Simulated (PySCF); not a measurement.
# C₂H₄AlBrClN: NMR shifts at several levels of theory

Aim: compute the NMR shifts of C₂H₄AlBrClN (`CC#[N+][Al@@H-]([Cl])[Br]`) at several levels, and see how far they spread and what each costs.

Programs: PySCF 2.14.0, with density-fitted response routines of our own. Each step states its level of theory. These are calculated values for one molecule in the gas phase, unless marked as measured. Atoms are numbered from 0 throughout.

## 1. Starting geometry

10 atoms, charge 0, multiplicity 1; geometry from: GFN2-xTB. The atoms were then displaced at random by about 0.01 Å, so the start is not that level's minimum.

Bonds of the start (Å): C0–C1 1.40, C1–N2 1.14, N2–Al3 2.06, Al3–Cl4 2.02, Al3–Br5 2.27, C0–H6 1.12, C0–H7 1.07, C0–H8 1.10, Al3–H9 1.53.

## 2. Optimising the geometry at PBE0-D3(BJ)/def2-SVP

The job: settings as JSON, then the geometry in Å.

```
{"job": {"xc": "PBE0", "basis": "def2-SVP", "d3": "d3bj", "grid": 1, "shake": 0.01, "kind": "geom"}, "charge": 0, "multiplicity": 1}
C     -1.783010     0.504460     1.088860
C     -0.754440     0.254980     0.174120
N      0.081440     0.027990    -0.567860
Al     1.929550    -0.580290    -1.253920
Cl     2.771780     1.168310    -1.804500
Br     2.513120    -1.610690     0.682660
H     -2.352060     1.407050     0.762010
H     -2.454380    -0.326510     1.123240
H     -1.383780     0.712340     2.094490
H      1.482210    -1.578560    -2.320140
```

Run with:

```console
$ OMP_NUM_THREADS=1 python probes_run.py task.json out
```

This one command runs all jobs of the session in turn.

Standard output:

```text
step   0  E = -3408.95301995  max force = 0.035124
step   1  E = -3408.96242807  max force = 0.005098
step   2  E = -3408.96292562  max force = 0.002192
step   3  E = -3408.96302161  max force = 0.005736
step   4  E = -3408.96318235  max force = 0.001458
step   5  E = -3408.96318898  max force = 0.000848
step   6  E = -3408.96316688  max force = 0.000780
step   7  E = -3408.96318919  max force = 0.000542
step   8  E = -3408.96319353  max force = 0.000523
step   9  E = -3408.96320316  max force = 0.000487
step  10  E = -3408.96319471  max force = 0.000626
step  11  E = -3408.96319548  max force = 0.000589
step  12  E = -3408.96319532  max force = 0.000584
step  13  E = -3408.96319522  max force = 0.000582
step  14  E = -3408.96319517  max force = 0.000580
step  15  E = -3408.96319513  max force = 0.000579
step  16  E = -3408.96319509  max force = 0.000581
step  17  E = -3408.96319505  max force = 0.000581
step  18  E = -3408.96319501  max force = 0.000580
step  19  E = -3408.96319496  max force = 0.000580
step  20  E = -3408.96319492  max force = 0.000579
step  21  E = -3408.96319488  max force = 0.000581
step  22  E = -3408.96319483  max force = 0.000582
step  23  E = -3408.96319478  max force = 0.000583
step  24  E = -3408.96319473  max force = 0.000582
step  25  E = -3408.96319468  max force = 0.000582
step  26  E = -3408.96319463  max force = 0.000583
step  27  E = -3408.96319458  max force = 0.000580
step  28  E = -3408.96319453  max force = 0.000585
step  29  E = -3408.96319448  max force = 0.000585
step  30  E = -3408.96319442  max force = 0.000587
step  31  E = -3408.96319436  max force = 0.000586
step  32  E = -3408.96319430  max force = 0.000587
step  33  E = -3408.96319424  max force = 0.000587
step  34  E = -3408.96319418  max force = 0.000585
step  35  E = -3408.96319412  max force = 0.000590
step  36  E = -3408.96319406  max force = 0.000590
step  37  E = -3408.96319399  max force = 0.000592
step  38  E = -3408.96319393  max force = 0.000591
step  39  E = -3408.96319386  max force = 0.000592
step  40  E = -3408.96319379  max force = 0.000592
step  41  E = -3408.96319372  max force = 0.000591
step  42  E = -3408.96319365  max force = 0.000594
step  43  E = -3408.96319358  max force = 0.000595
step  44  E = -3408.96319350  max force = 0.000597
step  45  E = -3408.96319343  max force = 0.000596
optimisation not converged
```

It took 3.2 min on 1 thread of Intel Xeon 6975P-C, shared host; peak memory 0.56 GiB.

Along the way: (not every step is listed)

| step | energy from step 0 (eV) | largest force component (eV/Å) |
| --- | --- | --- |
| 0 | 0.0000 | 1.8061 |
| 1 | -0.2560 | 0.2621 |
| 2 | -0.2695 | 0.1127 |
| 3 | -0.2722 | 0.2950 |
| 4 | -0.2765 | 0.0750 |
| 5 | -0.2767 | 0.0436 |
| 6 | -0.2761 | 0.0401 |
| 7 | -0.2767 | 0.0279 |
| 8 | -0.2768 | 0.0269 |
| 11 | -0.2769 | 0.0303 |
| 14 | -0.2769 | 0.0298 |
| 17 | -0.2769 | 0.0299 |
| 20 | -0.2769 | 0.0298 |
| 23 | -0.2769 | 0.0300 |
| 26 | -0.2769 | 0.0300 |
| 29 | -0.2769 | 0.0301 |
| 32 | -0.2769 | 0.0302 |
| 35 | -0.2769 | 0.0303 |
| 38 | -0.2768 | 0.0304 |
| 40 | -0.2768 | 0.0304 |
| 41 | -0.2768 | 0.0304 |
| 42 | -0.2768 | 0.0305 |
| 43 | -0.2768 | 0.0306 |
| 44 | -0.2768 | 0.0307 |
| 45 | -0.2768 | 0.0306 |

Distances of close pairs at the start and the end, largest changes first:

| bond | before (Å) | after (Å) | change (Å) |
| --- | --- | --- | --- |
| Al3–Cl4 | 2.017 | 2.129 | +0.111 |
| N2–Al3 | 2.063 | 2.006 | -0.057 |
| Al3–H9 | 1.528 | 1.578 | +0.050 |
| C0–C1 | 1.399 | 1.443 | +0.044 |
| C0–H7 | 1.069 | 1.099 | +0.030 |
| Al3–Br5 | 2.270 | 2.293 | +0.023 |
| C0–H6 | 1.116 | 1.099 | -0.017 |
| C1–N2 | 1.141 | 1.150 | +0.010 |

The next job starts from the end point, and lists it.

The optimisation stopped before it met its thresholds, so this geometry is not quite a stationary point, and what follows inherits that.

| at the end point | value |
| --- | --- |
| point group (found at 0.08 Å tolerance) | C1 |
| rotational constants (GHz, main isotopes) | 1.343, 0.946, 0.599 |
| dipole moment (D) | 9.44 |

## 3. Nuclear shieldings: PBE0/pcSseg-1

The job: settings as JSON, then the geometry in Å.

```
{"job": {"kind": "nmr", "xc": "PBE0", "basis": "pcSseg-1", "pop": false}, "charge": 0, "multiplicity": 1}
C     -1.724836     0.553531     1.275897
C     -0.679408     0.208788     0.343230
N      0.168592    -0.072063    -0.381681
Al     1.755859    -0.645769    -1.466676
Cl     2.490062     1.261707    -2.061945
Br     2.891683    -1.661127     0.247031
H     -2.188794     1.505495     0.981098
H     -2.487082    -0.238529     1.285070
H     -1.292336     0.654026     2.282205
H      1.148752    -1.577840    -2.585701
```

With the program's defaults for keys left out, this is: GIAO PBE0/pcSseg-1 NMR shielding, non-relativistic, gas phase.

Standard output:

```text
coarse grid: 45368 points
cycle   1  E = -3409.2066046029  dE = -7.591e-01  |g| = 7.819e-01  |ddm| = 2.937e+00
cycle   2  E = -3409.1267275752  dE =  7.988e-02  |g| = 8.442e-01  |ddm| = 9.278e-01
cycle   3  E = -3409.2255353899  dE = -9.881e-02  |g| = 4.547e-01  |ddm| = 6.678e-01
cycle   4  E = -3409.2671134836  dE = -4.158e-02  |g| = 7.834e-02  |ddm| = 2.712e-01
cycle   5  E = -3409.2684752351  dE = -1.362e-03  |g| = 1.461e-02  |ddm| = 8.224e-02
cycle   6  E = -3409.2685209452  dE = -4.571e-05  |g| = 2.274e-03  |ddm| = 1.512e-02
cycle   7  E = -3409.2685215226  dE = -5.773e-07  |g| = 7.497e-04  |ddm| = 2.622e-03
final grid: 91608 points
cycle   8  E = -3409.2684975904  dE =  2.571e-08  |g| = 1.013e-03  |ddm| = 1.926e-03
cycle   9  E = -3409.2684972640  dE =  3.264e-07  |g| = 1.656e-03  |ddm| = 1.933e-03
cycle  10  E = -3409.2684977338  dE = -4.698e-07  |g| = 4.092e-04  |ddm| = 1.058e-03
cycle  11  E = -3409.2684977672  dE = -3.340e-08  |g| = 1.601e-05  |ddm| = 2.706e-04
cycle  12  E = -3409.2684977673  dE = -6.503e-11  |g| = 2.667e-06  |ddm| = 2.328e-05
converged SCF energy = -3409.2684977673

GIAO shielding tensors (ppm)
atom      isotropic    diamagn.    paramagn.     s11        s22        s33       span
  0 C      183.101     249.591     -66.490    174.008    174.612    200.683     26.675
  1 C       58.612     269.162    -210.551    -44.469    -42.070    262.374    306.843
  2 N       30.209     337.174    -306.964   -124.470   -114.291    329.390    453.860
  3 Al     445.152     793.343    -348.191    375.680    467.071    492.706    117.026
  4 Cl     949.190    1148.849    -199.659    872.367    928.341   1046.862    174.495
  5 Br    2677.107    3125.801    -448.694   2473.825   2635.482   2922.016    448.191
  6 H       28.945      26.667       2.278     23.929     26.669     36.237     12.308
  7 H       28.955      26.804       2.150     24.060     26.665     36.140     12.080
  8 H       28.817      27.310       1.508     23.759     27.222     35.470     11.711
  9 H       27.092      27.965      -0.873     23.455     24.500     33.321      9.867
```

Wall time 11 s (1 thread of Intel Xeon 6975P-C, shared host); peak memory 0.91 GiB.

The references, computed at this level on geometries of the same kind, shield at (ppm): ¹H TMS 31.27, ¹³C TMS 184.4, ¹⁵N NH3 265.7, ²⁷Al AlH4- 489.3, ³⁵Cl HCl 943, ⁷⁹Br HBr 2584. Their shielding less the atom's gives the shift. The references are single molecules in the gas phase, so shifts against H2O, NH3, PH3, H3PO4 or CFCl3 are not on the usual liquid scales and can be off by tens of ppm. Shifts against hydride references such as AlH4− lie on their own scale. Atoms listed in one row are averaged.

| atoms | environment | σ (ppm) | δ (ppm) |
| --- | --- | --- | --- |
| C1 | nitrilium-type carbon | 58.6 | 125.8 |
| C0 | methyl carbon α to a nitrile | 183.1 | 1.3 |
| H9 | hydrogen on an aluminium bonded to Br, Cl, N | 27.09 | 4.18 |
| H6, H7, H8 | hydrogen on a methyl carbon α to a nitrile | 28.91 | 2.36 |
| N2 | donor nitrogen of a Lewis adduct | 30.2 | 235.5 |
| Al3 | aluminium bonded to Br, Cl, N, H | 445.2 | 44.1 |
| Cl4 | chlorine bonded to Al | 949 | -6 |
| Br5 | bromine bonded to Al | 2677 | -93 |

## 4. NMR shieldings: mPW1PW91/pcSseg-1

The job, as its differences from that of step 3:

```diff
@@ -1,2 +1,2 @@
-{"job": {"kind": "nmr", "xc": "PBE0", "basis": "pcSseg-1", "pop": false}, "charge": 0, "multiplicity": 1}
+{"job": {"kind": "nmr", "xc": "mPW1PW91", "basis": "pcSseg-1", "pop": false}, "charge": 0, "multiplicity": 1}
 C     -1.724836     0.553531     1.275897
```

With the program's defaults for keys left out, this is: GIAO mPW1PW91/pcSseg-1 NMR shielding, non-relativistic, gas phase.

Standard output:

```text
coarse grid: 45368 points
cycle   1  E = -3410.1103480922  dE = -7.560e-01  |g| = 7.799e-01  |ddm| = 2.933e+00
cycle   2  E = -3410.0254428050  dE =  8.491e-02  |g| = 8.606e-01  |ddm| = 9.455e-01
cycle   3  E = -3410.1317997685  dE = -1.064e-01  |g| = 4.508e-01  |ddm| = 6.750e-01
cycle   4  E = -3410.1726341672  dE = -4.083e-02  |g| = 7.884e-02  |ddm| = 2.706e-01
cycle   5  E = -3410.1740185431  dE = -1.384e-03  |g| = 1.461e-02  |ddm| = 8.294e-02
cycle   6  E = -3410.1740631275  dE = -4.458e-05  |g| = 2.282e-03  |ddm| = 1.491e-02
cycle   7  E = -3410.1740637071  dE = -5.795e-07  |g| = 7.593e-04  |ddm| = 2.642e-03
final grid: 91608 points
cycle   8  E = -3410.1740291103  dE =  2.841e-08  |g| = 1.026e-03  |ddm| = 1.981e-03
cycle   9  E = -3410.1740287632  dE =  3.471e-07  |g| = 1.697e-03  |ddm| = 1.975e-03
cycle  10  E = -3410.1740292619  dE = -4.987e-07  |g| = 4.108e-04  |ddm| = 1.077e-03
cycle  11  E = -3410.1740292957  dE = -3.377e-08  |g| = 1.709e-05  |ddm| = 2.751e-04
cycle  12  E = -3410.1740292958  dE = -7.685e-11  |g| = 2.652e-06  |ddm| = 2.488e-05
converged SCF energy = -3410.1740292958

GIAO shielding tensors (ppm)
atom      isotropic    diamagn.    paramagn.     s11        s22        s33       span
  0 C      181.904     249.335     -67.431    172.877    173.473    199.361     26.484
  1 C       57.834     269.334    -211.500    -45.661    -43.263    262.426    308.088
  2 N       29.505     337.304    -307.799   -125.430   -115.342    329.289    454.719
  3 Al     445.639     793.383    -347.743    375.978    467.542    493.399    117.421
  4 Cl     950.419    1149.059    -198.640    873.997    929.437   1047.823    173.826
  5 Br    2679.384    3126.057    -446.672   2477.294   2637.038   2923.821    446.528
  6 H       28.987      26.688       2.299     24.005     26.733     36.224     12.219
  7 H       28.997      26.827       2.170     24.135     26.729     36.127     11.992
  8 H       28.859      27.332       1.527     23.834     27.284     35.459     11.624
  9 H       27.189      28.048      -0.859     23.562     24.603     33.403      9.842
```

Wall time 11 s (1 thread of Intel Xeon 6975P-C, shared host); peak memory 0.94 GiB.

Key values: δ C1 125.7, C0 1.6, N2 234.7, Al3 42.3, H9 4.13, H6 2.37 ppm (means over like atoms).

## 5. NMR shieldings: WP04/pcSseg-1

The job, as its differences from that of step 4:

```diff
@@ -1,2 +1,2 @@
-{"job": {"kind": "nmr", "xc": "mPW1PW91", "basis": "pcSseg-1", "pop": false}, "charge": 0, "multiplicity": 1}
+{"job": {"kind": "nmr", "xc": "WP04", "basis": "pcSseg-1", "pop": false}, "charge": 0, "multiplicity": 1}
 C     -1.724836     0.553531     1.275897
```

With the program's defaults for keys left out, this is: GIAO WP04/pcSseg-1 NMR shielding, non-relativistic, gas phase.

Standard output:

```text
coarse grid: 45368 points
cycle   1  E = -3432.8310570841  dE = -7.422e-01  |g| = 8.147e-01  |ddm| = 2.968e+00
cycle   2  E = -3432.5468236845  dE =  2.842e-01  |g| = 1.367e+00  |ddm| = 1.590e+00
cycle   3  E = -3432.9076510282  dE = -3.608e-01  |g| = 4.715e-01  |ddm| = 9.897e-01
cycle   4  E = -3432.9537761673  dE = -4.613e-02  |g| = 1.254e-01  |ddm| = 3.711e-01
cycle   5  E = -3432.9569308993  dE = -3.155e-03  |g| = 1.813e-02  |ddm| = 1.117e-01
cycle   6  E = -3432.9570064794  dE = -7.558e-05  |g| = 4.718e-03  |ddm| = 2.095e-02
cycle   7  E = -3432.9570131177  dE = -6.638e-06  |g| = 8.607e-04  |ddm| = 6.007e-03
final grid: 91608 points
cycle   8  E = -3432.9569772768  dE =  8.305e-08  |g| = 1.298e-03  |ddm| = 3.175e-03
cycle   9  E = -3432.9569763567  dE =  9.201e-07  |g| = 2.505e-03  |ddm| = 3.020e-03
cycle  10  E = -3432.9569775794  dE = -1.223e-06  |g| = 7.093e-04  |ddm| = 1.656e-03
cycle  11  E = -3432.9569776902  dE = -1.108e-07  |g| = 4.623e-05  |ddm| = 5.048e-04
cycle  12  E = -3432.9569776906  dE = -4.648e-10  |g| = 6.281e-06  |ddm| = 4.252e-05
converged SCF energy = -3432.9569776906

GIAO shielding tensors (ppm)
atom      isotropic    diamagn.    paramagn.     s11        s22        s33       span
  0 C      168.405     249.958     -81.553    159.091    159.661    186.462     27.370
  1 C       50.449     270.989    -220.540    -55.756    -53.269    260.372    316.128
  2 N       25.283     337.856    -312.573   -130.206   -121.072    327.127    457.333
  3 Al     455.139     795.054    -339.916    384.127    478.047    503.242    119.116
  4 Cl     957.232    1153.104    -195.872    881.407    927.956   1062.333    180.926
  5 Br    2668.843    3132.800    -463.957   2462.244   2601.772   2942.512    480.267
  6 H       29.180      26.992       2.189     24.552     27.130     35.858     11.306
  7 H       29.192      27.164       2.028     24.681     27.119     35.775     11.094
  8 H       29.056      27.808       1.249     24.390     27.661     35.118     10.728
  9 H       28.249      29.010      -0.762     24.662     25.702     34.383      9.721
```

Wall time 11 s (1 thread of Intel Xeon 6975P-C, shared host); peak memory 0.91 GiB.

Key values: δ C1 122.0, C0 4.0, N2 221.6, Al3 28.4, H9 3.32, H6 2.42 ppm (means over like atoms).

## 6. Nuclear shieldings: B97-2/pcSseg-1

The job, as its differences from that of step 5:

```diff
@@ -1,2 +1,2 @@
-{"job": {"kind": "nmr", "xc": "WP04", "basis": "pcSseg-1", "pop": false}, "charge": 0, "multiplicity": 1}
+{"job": {"kind": "nmr", "xc": "B97-2", "basis": "pcSseg-1", "pop": false}, "charge": 0, "multiplicity": 1}
 C     -1.724836     0.553531     1.275897
```

With the program's defaults for keys left out, this is: GIAO B97-2/pcSseg-1 NMR shielding, non-relativistic, gas phase.

Standard output:

```text
coarse grid: 45368 points
cycle   1  E = -3410.6021199263  dE = -7.634e-01  |g| = 7.326e-01  |ddm| = 2.930e+00
cycle   2  E = -3410.5036100664  dE =  9.851e-02  |g| = 8.747e-01  |ddm| = 1.007e+00
cycle   3  E = -3410.6261062332  dE = -1.225e-01  |g| = 4.346e-01  |ddm| = 6.995e-01
cycle   4  E = -3410.6642011736  dE = -3.809e-02  |g| = 8.876e-02  |ddm| = 2.794e-01
cycle   5  E = -3410.6660529463  dE = -1.852e-03  |g| = 1.458e-02  |ddm| = 9.424e-02
cycle   6  E = -3410.6660917448  dE = -3.880e-05  |g| = 2.381e-03  |ddm| = 1.362e-02
cycle   7  E = -3410.6660924477  dE = -7.029e-07  |g| = 7.941e-04  |ddm| = 2.912e-03
final grid: 91608 points
cycle   8  E = -3410.6660357903  dE =  2.192e-08  |g| = 1.086e-03  |ddm| = 2.278e-03
cycle   9  E = -3410.6660354504  dE =  3.399e-07  |g| = 1.730e-03  |ddm| = 2.268e-03
cycle  10  E = -3410.6660359712  dE = -5.208e-07  |g| = 4.671e-04  |ddm| = 1.202e-03
cycle  11  E = -3410.6660360173  dE = -4.608e-08  |g| = 2.093e-05  |ddm| = 3.069e-04
cycle  12  E = -3410.6660360174  dE = -1.110e-10  |g| = 3.241e-06  |ddm| = 2.888e-05
converged SCF energy = -3410.6660360174

GIAO shielding tensors (ppm)
atom      isotropic    diamagn.    paramagn.     s11        s22        s33       span
  0 C      181.768     249.411     -67.643    172.832    173.425    199.047     26.215
  1 C       60.602     269.507    -208.905    -41.440    -39.072    262.317    303.757
  2 N       34.911     337.053    -302.143   -116.891   -106.977    328.599    445.490
  3 Al     455.404     793.380    -337.976    387.054    477.222    501.936    114.882
  4 Cl     955.744    1149.486    -193.742    881.408    934.961   1050.862    169.454
  5 Br    2683.381    3127.146    -443.765   2483.256   2640.302   2926.586    443.330
  6 H       29.044      26.790       2.254     24.099     26.822     36.210     12.111
  7 H       29.053      26.932       2.122     24.229     26.817     36.114     11.885
  8 H       28.917      27.457       1.460     23.932     27.372     35.449     11.517
  9 H       27.362      28.206      -0.844     23.737     24.780     33.569      9.832
```

Wall time 11 s (1 thread of Intel Xeon 6975P-C, shared host); peak memory 0.94 GiB.

Key values: δ C1 123.1, C0 1.9, N2 228.0, Al3 40.4, H9 4.01, H6 2.37 ppm (means over like atoms).

## 7. Nuclear shieldings: BHandHLYP/pcSseg-1

The job, as its differences from that of step 6:

```diff
@@ -1,2 +1,2 @@
-{"job": {"kind": "nmr", "xc": "B97-2", "basis": "pcSseg-1", "pop": false}, "charge": 0, "multiplicity": 1}
+{"job": {"kind": "nmr", "xc": "BHandHLYP", "basis": "pcSseg-1", "pop": false}, "charge": 0, "multiplicity": 1}
 C     -1.724836     0.553531     1.275897
```

Level: GIAO BHandHLYP/pcSseg-1 NMR shielding, non-relativistic, gas phase.

Standard output:

```text
coarse grid: 45368 points
cycle   1  E = -3409.8266707488  dE = -7.029e-01  |g| = 7.085e-01  |ddm| = 2.869e+00
cycle   2  E = -3409.8128693635  dE =  1.380e-02  |g| = 6.599e-01  |ddm| = 8.323e-01
cycle   3  E = -3409.8851275358  dE = -7.226e-02  |g| = 2.596e-01  |ddm| = 4.681e-01
cycle   4  E = -3409.8985208128  dE = -1.339e-02  |g| = 4.882e-02  |ddm| = 1.616e-01
cycle   5  E = -3409.8990415502  dE = -5.207e-04  |g| = 7.852e-03  |ddm| = 4.741e-02
cycle   6  E = -3409.8990552909  dE = -1.374e-05  |g| = 1.923e-03  |ddm| = 9.530e-03
cycle   7  E = -3409.8990558946  dE = -6.037e-07  |g| = 5.129e-04  |ddm| = 2.116e-03
final grid: 91608 points
cycle   8  E = -3409.8990304380  dE = -2.526e-08  |g| = 5.147e-04  |ddm| = 1.052e-03
cycle   9  E = -3409.8990304107  dE =  2.723e-08  |g| = 6.342e-04  |ddm| = 7.284e-04
cycle  10  E = -3409.8990304736  dE = -6.288e-08  |g| = 1.251e-04  |ddm| = 3.669e-04
cycle  11  E = -3409.8990304766  dE = -2.964e-09  |g| = 9.993e-06  |ddm| = 7.988e-05
cycle  12  E = -3409.8990304766  dE = -2.319e-11  |g| = 2.653e-06  |ddm| = 1.206e-05
converged SCF energy = -3409.8990304766

GIAO shielding tensors (ppm)
atom      isotropic    diamagn.    paramagn.     s11        s22        s33       span
  0 C      183.163     248.270     -65.107    174.958    175.521    199.010     24.052
  1 C       55.910     269.444    -213.534    -51.192    -49.124    268.047    319.239
  2 N       26.743     337.429    -310.686   -130.686   -120.357    331.272    461.958
  3 Al     455.183     792.091    -336.908    385.931    476.074    503.544    117.613
  4 Cl     966.276    1149.129    -182.853    895.094    941.180   1062.555    167.461
  5 Br    2723.214    3126.374    -403.160   2538.869   2671.927   2958.845    419.976
  6 H       29.078      26.700       2.378     24.003     26.774     36.459     12.456
  7 H       29.087      26.841       2.246     24.135     26.769     36.357     12.223
  8 H       28.945      27.338       1.607     23.824     27.331     35.679     11.855
  9 H       27.532      28.222      -0.691     23.904     24.919     33.771      9.868
```

Run time: 11 s. Hardware: 1 thread of Intel Xeon 6975P-C, shared host; peak memory 0.91 GiB.

Key values: δ C1 128.1, C0 0.8, N2 238.3, Al3 39.1, H9 3.91, H6 2.41 ppm (means over like atoms).

(Continued in part 2 of 2.)
